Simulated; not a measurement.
# GeAs: the cost of one run

Computed with an electronic-structure code (DFT PBE, scalar-relativistic, plane waves, PAW, unless a step's input says otherwise).

## (1) The starting structure

The structure is cubic, space group Fd-3m (No. 227). Conventional cell: a = 6.747 Å, b = 6.747 Å, c = 6.747 Å, α = 90.00°, β = 90.00°, γ = 90.00°. Ge (site symmetry -43m) is surrounded by 4 Ge at 2.92 Å and 4 As at 2.92 Å. As (site symmetry -43m) is surrounded by 4 As at 2.92 Å and 4 Ge at 2.92 Å.

Structure file:

```cif
data_structure
_symmetry_space_group_name_H-M 'P 1'
_symmetry_Int_Tables_number 1
_cell_length_a 4.7709
_cell_length_b 4.7709
_cell_length_c 4.7709
_cell_angle_alpha 60.000
_cell_angle_beta 60.000
_cell_angle_gamma 60.000
_cell_volume 76.79
loop_
_atom_site_label
_atom_site_type_symbol
_atom_site_fract_x
_atom_site_fract_y
_atom_site_fract_z
_atom_site_occupancy
Ge1 Ge 0.25000 0.25000 0.25000 1
Ge2 Ge 0.00000 0.00000 0.00000 1
As1 As 0.75000 0.75000 0.75000 1
As2 As 0.50000 0.50000 0.50000 1
```

The cell was relaxed beforehand at this level, from a generated guess; it needn't be the stable form of this composition. At a tolerance of 0.05 Å it has space group Fd-3m (No. 227); it has 19.20 Å³/atom, an uncorrected energy of +0.38 eV/atom over the elements.

## (2) Bands, states and charges

Input file input.yaml:

```yaml
crystal:
  lattice:
    - [0.0, 3.3735402361, 3.3735402361]
    - [3.3735402361, 0.0, 3.3735402361]
    - [3.3735402361, 3.3735402361, 0.0]
  atoms:
    - { symbol: Ge, position: [0.25, 0.25, 0.25] }
    - { symbol: Ge, position: [0.0, 0.0, 0.0] }
    - { symbol: As, position: [0.75, 0.75, 0.75] }
    - { symbol: As, position: [0.5, 0.5, 0.5] }
basis:
  ecutwfc: 420
kpoints:
  mp_grid: { grid: [12, 12, 12] }
  band_path:
    path:
      - [[0.0, 0.0, 0.0], [0.5, 0.0, 0.5], [0.625, 0.25, 0.625]]
      - [[0.375, 0.375, 0.75], [0.0, 0.0, 0.0], [0.5, 0.5, 0.5], [0.5, 0.25, 0.75], [0.5, 0.0, 0.5]]
    npoints: 14
hamiltonian:
  xc: pbe
scf:
  occupations: { method: gaussian, width: 0.1 }
  n_extra_bands: 10
output:
  forces: true
  stress: true
  eigenvalues: true
  populations: true
  dos: { projected: true, de: 0.02, nscf_kmesh: { grid: [15, 15, 15] } }
  bader: true
  write_density: true
  write_potential: true
  elf: true
  volumetric_format: npy
```

On the command line:

```sh
dft run input.yaml --threads 1 --pin off --max-ram 2560MiB --backend cpu --events-out ev --progress --plain --runs-dir out
```

What time and memory should one allow on 1 thread of Intel Xeon at 2.50GHz (Skylake/Cascade Lake), shared host?

About 94 s, with a peak of 0.53 GiB.
